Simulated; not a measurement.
# Si2H4Cl2 (built from SMILES [SiH3][SiH](Cl)Cl): search for a transition state

Aim: find the saddle point of a extrusion of a silylene or germylene that is to form Si1–H3 and break Si1–Si2, Si2–H3, prove it by its vibrations, and relax downhill on both sides to see what it joins.

Computed with an electronic-structure code, Gaussian basis. Level: PBE0-D4, def2-SVP first, then def2-TZVP.

114 further runs of the same task are left out: 114 set aside as unsound or not needed.

### Step 1. The system as given

The guess: 8 atoms, charge 0, spin multiplicity 1.

Atoms are counted from 1 here; the program's logs count them from 0.

Bond lengths: Si1–Si2 2.381 Å, Si1–H6 1.462 Å, Si1–H7 1.490 Å, Si1–H8 1.462 Å, Si2–Cl4 2.032 Å, Si2–Cl5 2.032 Å. Angles: Si2–Si1–H6 95.2°, Si2–Si1–H7 141.8°, Si2–Si1–H8 95.1°, H6–Si1–H7 102.7°, H6–Si1–H8 122.5°, H7–Si1–H8 102.8°, Si1–Si2–Cl4 123.5°, Si1–Si2–Cl5 123.6°, Cl4–Si2–Cl5 104.4°.

Coordinates:

```xyz
8
Cl2H4Si2
Si   -0.1122   -0.3024    1.1381
Si   -0.0366    0.8073   -0.9676
H     0.3589   -1.0593   -0.6615
Cl   -1.3953    0.4991   -2.4466
Cl    1.6894    1.2372   -1.9493
H    -1.5343   -0.0546    1.3683
H     0.0942   -1.6378    1.7666
H     0.9358    0.5105    1.7521
```

Distances that are to change: Si1–H3 2.01 Å, Si1–Si2 2.38 Å, Si2–H3 1.93 Å.

### Step 2. Relaxing the guess with the reacting distances held

hold/in.yaml reads:

```yaml
crystal:
  periodic: [false, false, false]
  atoms:
    - {symbol: Si, position_ang: [-0.112200, -0.302400, 1.138100]}
    - {symbol: Si, position_ang: [-0.036600, 0.807300, -0.967600]}
    - {symbol: H, position_ang: [0.358900, -1.059300, -0.661500]}
    - {symbol: Cl, position_ang: [-1.395300, 0.499100, -2.446600]}
    - {symbol: Cl, position_ang: [1.689400, 1.237200, -1.949300]}
    - {symbol: H, position_ang: [-1.534300, -0.054600, 1.368300]}
    - {symbol: H, position_ang: [0.094200, -1.637800, 1.766600]}
    - {symbol: H, position_ang: [0.935800, 0.510500, 1.752100]}
basis:
  gaussian: {orbitals: def2-SVP}
hamiltonian: {xc: pbe0, dispersion: d4}
relax: {f_tol: 0.04, max_steps: 150, escape_saddle: false, constraints: [{distance: [0, 2]}, {distance: [0, 1]}, {distance: [1, 2]}]}
```

Run with:

```bash
$ dft run in.yaml --threads 4 --pin off --events-out ev --progress --plain --max-ram 9574MiB
```

After this run come: Force constants to start from; Saddle search in the small basis; Saddle search in triple zeta; Checking the order of the point; Relaxing after a step of 0.30 Å one way along the mode; Relaxing after a step of 0.30 Å the other way along the mode.

Q: Predict the outcome of this session. Wanted: imaginary mode; barrier from the start side; barrier from the end side; energy of the step; pairs that change; zero-point energy at the saddle.

The runs gave:

```
                       quantity                                         value
                 imaginary mode                                     436i cm⁻¹
    barrier from the start side                                  208.1 kJ/mol
      barrier from the end side                                   62.2 kJ/mol
             energy of the step                                 +145.9 kJ/mol
              pairs that change  Si1–H3 formed, Si1–Si2 broken, Si2–H3 broken
zero-point energy at the saddle                                      0.965 eV
```

What this shows: The point has a single imaginary mode (436i cm⁻¹), as a transition state must. The two relaxations end on the structures that were planned. At PBE0-D4/def2-TZVP the electronic barrier is 208.1 kJ/mol, about 84 kT at 298 K, and the step runs 145.9 kJ/mol uphill. A step off the saddle overshot and began above it in energy, so the link to its end is likely but not proven. Lower complexes than these ends may exist.

Timing: 122 of the runs behind this (inputs of 3 to 8 atoms) needed 0.1 to 73 s of wall time each (median 1.6 s), on 4 threads of Arm Neoverse V2. Among them: PBE0-D4/def2-SVP (5 runs, 8 atoms), 0.7 to 29 s each; PBE0-D4/def2-TZVP relaxation (2 runs, 3 to 5 atoms), 0.95 to 2.8 s each; PBE0-D4/def2-TZVP (2 runs, 8 atoms), 26 to 32 s each; PBE0-D4/def2-TZVP vibrational analysis (5 runs, 3 to 8 atoms), 2.5 to 73 s each. Each time covers all that its run computed. The hosts were shared, and the program was a development build.
